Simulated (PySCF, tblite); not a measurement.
# C₆H₁₃FGeO: geometry, infrared bands and NMR shifts

What infrared bands and NMR shifts should C₆H₁₃FGeO (`C[O][Ge@@H]1[CH2]C[C@](C)(F)[CH2]1`) show?

Computed with tblite 0.8.0 and PySCF 2.14.0, with density-fitted response routines of our own, on a single molecule in the gas phase. Atoms count from 0, in the outputs and in this text.

## 1. Starting geometry

22 atoms, charge 0, multiplicity 1; geometry from: force field or distance geometry start.

Bonds of the start (Å): C0–O1 1.42, O1–Ge2 1.76, Ge2–C3 1.98, C3–C4 1.54, C4–C5 1.51, C5–C6 1.52, C5–F7 1.39, C5–C8 1.54, C8–Ge2 1.96, C0–H9 1.12, C0–H10 1.12, C0–H11 1.09, Ge2–H12 1.53, C3–H13 1.10, C3–H14 1.09, C4–H15 1.12, C4–H16 1.10, C6–H17 1.10, C6–H18 1.12, C6–H19 1.10, C8–H20 1.11, C8–H21 1.09.

## 2. Geometry optimisation with GFN2-xTB

The job: settings as JSON, then the geometry in Å.

```
{"job": {"kind": "relax", "xc": "GFN2-xTB", "basis": "xTB"}, "charge": 0, "multiplicity": 1}
C      3.521400     0.817100     0.252400
O      2.192400     1.301600     0.361700
Ge     1.142400    -0.101400     0.166300
C      0.192900    -0.079000    -1.568500
C     -1.077500    -0.745300    -1.014400
C     -1.538200     0.140900     0.115100
C     -2.926300    -0.244800     0.593800
F     -1.536700     1.444300    -0.380200
C     -0.497200     0.003500     1.234900
H      3.639400    -0.062100     0.930300
H      3.606800     0.418600    -0.787700
H      4.233900     1.614300     0.478100
H      1.821200    -1.456200     0.369700
H      0.704100    -0.690500    -2.321100
H     -0.088000     0.934600    -1.865200
H     -0.723700    -1.703200    -0.557800
H     -1.837400    -0.887300    -1.794700
H     -3.519600     0.668800     0.724900
H     -2.772000    -0.763300     1.576500
H     -3.337500    -0.937000    -0.158800
H     -0.513200     0.889400     1.901000
H     -0.697500    -0.944400     1.743000
```

Launch:

```console
$ OMP_NUM_THREADS=1 python probes_run.py task.json out
```

One launch serves the whole session: the jobs run in the order shown.

The program printed:

```text
step      E/eV     max force
  0    -821.18997    1.342
  1    -821.33590    0.747
  2    -821.46695    0.617
  3    -821.53407    0.646
  4    -821.62467    0.577
  5    -821.68393    0.639
  6    -821.74359    0.534
  7    -821.78883    0.456
  8    -821.82898    0.414
  9    -821.86265    0.404
 10    -821.88986    0.355
 11    -821.91182    0.325
 12    -821.92953    0.351
 13    -821.94415    0.284
 14    -821.95572    0.209
 15    -821.96289    0.189
 16    -821.96761    0.175
 17    -821.97243    0.158
 18    -821.97819    0.179
 19    -821.98442    0.196
 20    -821.99001    0.193
 21    -821.99467    0.156
 22    -821.99938    0.136
 23    -822.00456    0.161
 24    -822.00930    0.150
 25    -822.01328    0.126
 26    -822.01706    0.130
 27    -822.02113    0.132
 28    -822.02557    0.151
 29    -822.03002    0.171
 30    -822.03431    0.185
 31    -822.03868    0.160
 32    -822.04270    0.176
 33    -822.04567    0.129
 34    -822.04769    0.093
 35    -822.04936    0.090
 36    -822.05110    0.091
 37    -822.05313    0.118
 38    -822.05547    0.118
 39    -822.05803    0.105
 40    -822.06070    0.138
 41    -822.06339    0.147
 42    -822.06610    0.125
 43    -822.06872    0.126
 44    -822.07102    0.100
 45    -822.07313    0.141
 46    -822.07579    0.142
 47    -822.08075    0.215
 48    -822.08515    0.185
 49    -822.08885    0.127
 50    -822.09147    0.103
 51    -822.09414    0.154
 52    -822.09704    0.223
 53    -822.09904    0.209
 54    -822.10254    0.102
 55    -822.10507    0.104
 56    -822.10752    0.146
 57    -822.11149    0.235
 58    -822.11643    0.240
 59    -822.12275    0.142
 60    -822.12739    0.131
 61    -822.13064    0.246
 62    -822.13471    0.240
 63    -822.13881    0.140
 64    -822.14222    0.115
 65    -822.14489    0.127
 66    -822.14815    0.156
 67    -822.15035    0.113
 68    -822.15203    0.072
 69    -822.15343    0.092
 70    -822.15497    0.124
 71    -822.15642    0.121
 72    -822.15769    0.071
 73    -822.15854    0.065
 74    -822.15947    0.057
 75    -822.16018    0.061
 76    -822.16084    0.050
 77    -822.16141    0.045
 78    -822.16192    0.043
 79    -822.16238    0.052
 80    -822.16281    0.049
 81    -822.16319    0.035
 82    -822.16353    0.035
 83    -822.16385    0.044
 84    -822.16420    0.052
 85    -822.16457    0.051
 86    -822.16496    0.040
 87    -822.16541    0.035
 88    -822.16585    0.052
 89    -822.16622    0.056
 90    -822.16658    0.042
 91    -822.16688    0.041
 92    -822.16719    0.041
 93    -822.16754    0.050
 94    -822.16787    0.047
 95    -822.16813    0.036
 96    -822.16836    0.032
 97    -822.16863    0.039
 98    -822.16901    0.064
 99    -822.16949    0.068
100    -822.17003    0.045
101    -822.17062    0.053
102    -822.17135    0.058
103    -822.17230    0.089
104    -822.17332    0.085
105    -822.17414    0.058
106    -822.17476    0.048
107    -822.17531    0.059
108    -822.17595    0.084
109    -822.17666    0.072
110    -822.17731    0.040
111    -822.17771    0.034
112    -822.17797    0.030
113    -822.17815    0.028
114    -822.17833    0.024
115    -822.17849    0.027
116    -822.17865    0.027
117    -822.17882    0.029
118    -822.17907    0.032
119    -822.17942    0.035
120    -822.17986    0.049
121    -822.18026    0.046
122    -822.18058    0.043
123    -822.18085    0.046
124    -822.18116    0.039
125    -822.18147    0.040
126    -822.18175    0.034
127    -822.18194    0.035
128    -822.18209    0.031
129    -822.18228    0.033
130    -822.18246    0.030
131    -822.18258    0.028
132    -822.18269    0.028
133    -822.18281    0.024
134    -822.18296    0.028
135    -822.18311    0.028
136    -822.18324    0.033
137    -822.18338    0.037
138    -822.18355    0.039
139    -822.18373    0.030
140    -822.18388    0.021
141    -822.18396    0.017
142    -822.18401    0.014
143    -822.18405    0.013
144    -822.18408    0.009
```

Step by step: (not every step is listed)

```tsv
step	energy from step 0 (eV)	largest force (eV/Å)
0	0.0000	1.3425
1	-0.1459	0.7472
2	-0.2770	0.6173
3	-0.3441	0.6459
4	-0.4347	0.5775
5	-0.4940	0.6386
6	-0.5536	0.5344
7	-0.5989	0.4562
8	-0.6390	0.4138
21	-0.8047	0.1558
34	-0.8577	0.0934
47	-0.8908	0.2149
60	-0.9374	0.1305
73	-0.9686	0.0649
86	-0.9750	0.0399
99	-0.9795	0.0679
112	-0.9880	0.0305
125	-0.9915	0.0405
138	-0.9936	0.0387
139	-0.9938	0.0299
140	-0.9939	0.0209
141	-0.9940	0.0170
142	-0.9940	0.0137
143	-0.9941	0.0130
144	-0.9941	0.0090
```

Close pairs (by a distance rule), those that changed most:

```tsv
bond	before (Å)	after (Å)	change (Å)
C6–H18	1.122	1.086	-0.035
C4–H15	1.119	1.091	-0.028
C4–C5	1.508	1.533	+0.025
C0–H10	1.117	1.093	-0.025
Ge2–C3	1.978	2.002	+0.024
C0–H9	1.116	1.094	-0.023
Ge2–C8	1.960	1.982	+0.022
C8–H20	1.108	1.087	-0.021
```

The final coordinates are the input of the step that follows.

## 3. Harmonic vibrations with GFN2-xTB

The job: settings as JSON, then the geometry in Å.

```
{"job": {"kind": "ir", "xc": "GFN2-xTB", "basis": "xTB"}, "charge": 0, "multiplicity": 1}
C      3.460248     1.209079     0.141404
O      2.158753     0.961913     0.621956
Ge     1.197757    -0.490592     0.323551
C      0.299589    -0.645242    -1.459059
C     -1.168065    -0.813103    -1.070636
C     -1.472747     0.075861     0.140561
C     -2.938773     0.044109     0.544191
F     -1.170404     1.384544    -0.251775
C     -0.518935    -0.250598     1.284254
H      4.105723     0.332299     0.243721
H      3.441896     1.510352    -0.908662
H      3.872754     2.024662     0.737604
H      2.084345    -1.678900     0.714455
H      0.640912    -1.473335    -2.075387
H      0.431922     0.277674    -2.022635
H     -1.371365    -1.846716    -0.786941
H     -1.827678    -0.542802    -1.896955
H     -3.105732     0.714517     1.383745
H     -3.223950    -0.964010     0.831292
H     -3.560761     0.366607    -0.288058
H     -0.499932     0.573615     1.992990
H     -0.845968    -1.151332     1.799532
```

The program printed:

```text
mode    cm-1     km/mol
  1      37.0      2.35
  2      61.6      2.07
  3      99.5      1.48
  4     105.0      2.43
  5     139.0      9.57
  6     184.2      0.04
  7     206.3      6.30
  8     224.8      3.30
  9     261.0      5.24
 10     278.0     14.07
 11     357.4      0.32
 12     385.1      3.75
 13     447.4      5.89
 14     478.4    110.32
 15     506.2     16.18
 16     539.6    107.12
 17     590.4     19.63
 18     644.7     66.17
 19     668.9     81.72
 20     727.4     19.56
 21     760.2     38.74
 22     801.0     83.34
 23     888.3     52.32
 24     915.2      3.26
 25     960.1      0.54
 26    1024.4     34.60
 27    1043.0     10.59
 28    1055.8    161.64
 29    1068.1      5.46
 30    1107.0     11.76
 31    1128.1     21.33
 32    1131.5      1.39
 33    1139.5      7.22
 34    1199.5     41.54
 35    1219.0     25.03
 36    1232.2     25.66
 37    1257.7     12.69
 38    1316.2      4.06
 39    1398.7     10.38
 40    1413.0      1.93
 41    1428.2      4.66
 42    1445.5      3.12
 43    1471.5      1.09
 44    1478.0      1.89
 45    1480.8      4.02
 46    1485.7      2.97
 47    1488.7      5.08
 48    1768.7    523.37
 49    2926.6     44.62
 50    2945.9     40.19
 51    2976.1     32.72
 52    2976.5     24.33
 53    2984.5     25.20
 54    2988.8     26.35
 55    2999.3     50.50
 56    3005.5     28.93
 57    3016.2     13.44
 58    3035.4     26.59
 59    3044.6     18.98
 60    3049.7     29.61
```

The strongest bands and the atoms that carry them (share of the mass-weighted mode):

```tsv
cm⁻¹	km/mol	atoms
478	110.3	O1 51 %, Ge2 23 %
540	107.1	H12 78 %
645	66.2	H12 61 %, C8 14 %
669	81.7	C8 41 %, H12 19 %
801	83.3	C4 22 %, H13 17 %, C8 15 %, F7 13 %
888	52.3	C5 18 %, F7 16 %, C4 13 %, H16 10 %
1056	161.6	O1 48 %, C0 44 %
1769	523.4	H12 98 %
```

## 4. NMR shieldings: PBE0/pcSseg-1

The job, as its differences from that of step 3:

```diff
@@ -1,2 +1,2 @@
-{"job": {"kind": "ir", "xc": "GFN2-xTB", "basis": "xTB"}, "charge": 0, "multiplicity": 1}
+{"job": {"kind": "nmr", "xc": "PBE0", "basis": "pcSseg-1"}, "charge": 0, "multiplicity": 1}
 C      3.460248     1.209079     0.141404
```

With the program's defaults for keys left out, this is: GIAO PBE0/pcSseg-1 NMR shielding, non-relativistic, gas phase.

The program printed:

```text
coarse grid: 81112 points
cycle   1  E = -2487.3733274794  dE =  3.140e-01  |g| = 1.226e+00  |ddm| = 4.173e+00
cycle   2  E = -2487.0973088000  dE =  2.760e-01  |g| = 1.722e+00  |ddm| = 2.105e+00
cycle   3  E = -2487.5508097325  dE = -4.535e-01  |g| = 2.895e-01  |ddm| = 1.587e+00
cycle   4  E = -2487.5650015603  dE = -1.419e-02  |g| = 8.515e-02  |ddm| = 2.559e-01
cycle   5  E = -2487.5661785073  dE = -1.177e-03  |g| = 1.501e-02  |ddm| = 7.420e-02
cycle   6  E = -2487.5662222060  dE = -4.370e-05  |g| = 5.378e-03  |ddm| = 1.744e-02
cycle   7  E = -2487.5662278291  dE = -5.623e-06  |g| = 1.143e-03  |ddm| = 4.948e-03
final grid: 172936 points
cycle   8  E = -2487.5662648650  dE =  5.520e-08  |g| = 1.622e-03  |ddm| = 3.631e-03
cycle   9  E = -2487.5662643483  dE =  5.167e-07  |g| = 2.431e-03  |ddm| = 3.118e-03
cycle  10  E = -2487.5662653326  dE = -9.843e-07  |g| = 1.326e-04  |ddm| = 1.767e-03
cycle  11  E = -2487.5662653365  dE = -3.894e-09  |g| = 3.596e-05  |ddm| = 1.543e-04
cycle  12  E = -2487.5662653367  dE = -1.464e-10  |g| = 6.014e-06  |ddm| = 2.543e-05
converged SCF energy = -2487.5662653367

GIAO shielding tensors (ppm)
atom      isotropic    diamagn.    paramagn.     s11        s22        s33       span
  0 C      129.148     239.366    -110.219    100.643    101.276    185.524     84.881
  1 O      323.484     403.985     -80.501    266.913    338.629    364.911     97.999
  2 Ge    1241.458    2756.022   -1514.564   1118.032   1239.747   1366.594    248.562
  3 C      170.503     251.681     -81.178    156.040    170.462    185.007     28.966
  4 C      144.617     251.551    -106.933    121.109    143.467    169.276     48.166
  5 C       85.617     245.707    -160.090     61.712     68.854    126.285     64.573
  6 C      157.711     245.605     -87.894    138.715    146.607    187.812     49.097
  7 F      344.655     481.235    -136.579    316.510    328.138    389.317     72.807
  8 C      157.259     254.239     -96.979    144.264    150.353    177.162     32.898
  9 H       28.116      27.236       0.879     23.827     25.155     35.365     11.538
 10 H       27.845      28.467      -0.622     22.909     25.469     35.157     12.248
 11 H       27.558      26.960       0.598     22.728     24.740     35.206     12.478
 12 H       25.958      29.670      -3.712     19.326     21.198     37.351     18.025
 13 H       30.596      30.948      -0.352     25.188     28.132     38.469     13.281
 14 H       30.205      32.155      -1.950     25.639     27.747     37.228     11.589
 15 H       30.709      33.049      -2.340     26.097     29.311     36.720     10.624
 16 H       29.485      31.871      -2.386     24.039     28.757     35.660     11.622
 17 H       29.822      28.963       0.859     25.429     28.072     35.965     10.536
 18 H       30.737      29.265       1.472     26.960     28.286     36.966     10.007
 19 H       30.008      28.808       1.200     25.643     27.889     36.492     10.849
 20 H       30.288      32.845      -2.558     26.104     28.798     35.961      9.858
 21 H       31.068      32.950      -1.882     25.595     29.480     38.129     12.535
```

It took 2.4 min on 1 thread of Intel Xeon at 2.50GHz, shared host; peak memory 1.1 GiB.

The references, computed at this level on geometries of the same kind, shield at (ppm): 1H TMS 31.72, 13C TMS 186.9, 19F CFCl3 170.9, 17O H2O 336.1, 73Ge GeMe4 1331. Their shielding less the atom's gives the shift. The references are single molecules in the gas phase, so shifts against H2O, NH3, PH3, H3PO4 or CFCl3 are not on the usual liquid scales and can be off by tens of ppm. Atoms listed in one row are averaged.

```tsv
atoms	environment	σ (ppm)	δ (ppm)
C5	fully substituted sp3 carbon bonded to F	85.6	101.3
C0	methyl carbon bonded to O	129.1	57.8
C4	sp3 CH2 in a ring	144.6	42.3
C8	sp3 CH2 bonded to Ge	157.3	29.7
C6	methyl carbon	157.7	29.2
C3	sp3 CH2 bonded to Ge	170.5	16.4
H12	hydrogen on a germanium bonded to 2 C, O, in a 5-membered ring	25.96	5.76
H9, H10, H11	hydrogen on a methyl carbon bonded to O	27.84	3.88
H16	hydrogen on an sp3 CH2 in a ring	29.49	2.23
H17, H18, H19	hydrogen on a methyl carbon	30.19	1.53
H14	hydrogen on an sp3 CH2 bonded to Ge	30.20	1.51
H20	hydrogen on an sp3 CH2 bonded to Ge	30.29	1.43
H13	hydrogen on an sp3 CH2 bonded to Ge	30.60	1.12
H15	hydrogen on an sp3 CH2 in a ring	30.71	1.01
H21	hydrogen on an sp3 CH2 bonded to Ge	31.07	0.65
O1	oxygen bonded to C, Ge	323.5	12.6
Ge2	germanium bonded to 2 C, O, H, in a 5-membered ring	1241	90
F7	fluorine on an sp3 carbon	344.7	-173.7
```

Charges from the same density, by scheme (e):

```tsv
atoms	Mulliken	IAO	Hirshfeld	ESP fit
C0	0.00	-0.19	-0.05	-0.14
O1	-0.73	-0.61	-0.25	-0.40
Ge2	0.87	0.96	0.43	0.63
C3	-0.46	-0.53	-0.16	-0.35
C4	-0.13	-0.27	-0.08	-0.10
C5	-0.12	0.32	0.10	0.62
C6	-0.14	-0.43	-0.13	-0.71
F7	-0.34	-0.34	-0.10	-0.28
C8	-0.38	-0.53	-0.17	-0.64
```

Mayer bond orders: C0–O1 0.92, O1–Ge2 0.83, Ge2–C3 0.92, C3–C4 1.00, C4–C5 0.97, C5–C6 1.04, C5–F7 0.83, C5–C8 0.98, C8–Ge2 0.92.

Ring of atoms Ge2, C3, C4, C5, C8: NICS(0) -4.2, NICS(1) -4.0, NICS(1)zz -2.5 ppm (means of both faces).

## 5. Results

| quantity | value |
| --- | --- |
| strongest single infrared mode (GFN2-xTB) | 1769 cm⁻¹, 523 km/mol |
| zero-point energy (GFN2-xTB) | 110.1 kcal/mol |
| 13C shifts against TMS (PBE0/pcSseg-1) | 101.3, 57.8, 42.3, 29.7, 29.2, 16.4 ppm |
| 1H shifts against TMS (PBE0/pcSseg-1, means over atoms taken as alike) | 5.76, 3.88, 2.23, 1.53, 1.51, 1.43, 1.12, 1.01, 0.65 ppm |
| 17O shifts against H2O (PBE0/pcSseg-1) | 12.6 ppm |
| 73Ge shifts against GeMe4 (PBE0/pcSseg-1) | 90 ppm |
| 19F shifts against CFCl3 (PBE0/pcSseg-1) | -173.7 ppm |

In words: Over 144 steps the energy fell by 0.994 eV; of the close pairs, C6–H18 changed most, 1.122 to 1.086 Å. All 60 modes are real, so the xTB geometry is a minimum. The strongest single mode, at 1769 cm⁻¹, moves mainly H12. GFN2-xTB is a fitted tight-binding method: band positions and strengths are rough. Its intensities can rank the bands wrongly. The most deshielded carbon is C5 (fully substituted sp3 carbon bonded to F), at 101.3 ppm: pulled downfield by the heteroatom. At PBE0/pcSseg-1: The largest span, 249 ppm, is at Ge2, where the paramagnetic term is -1515 ppm. Spin-orbit coupling is left out, which matters for shieldings and couplings at and beside the heavy atoms.
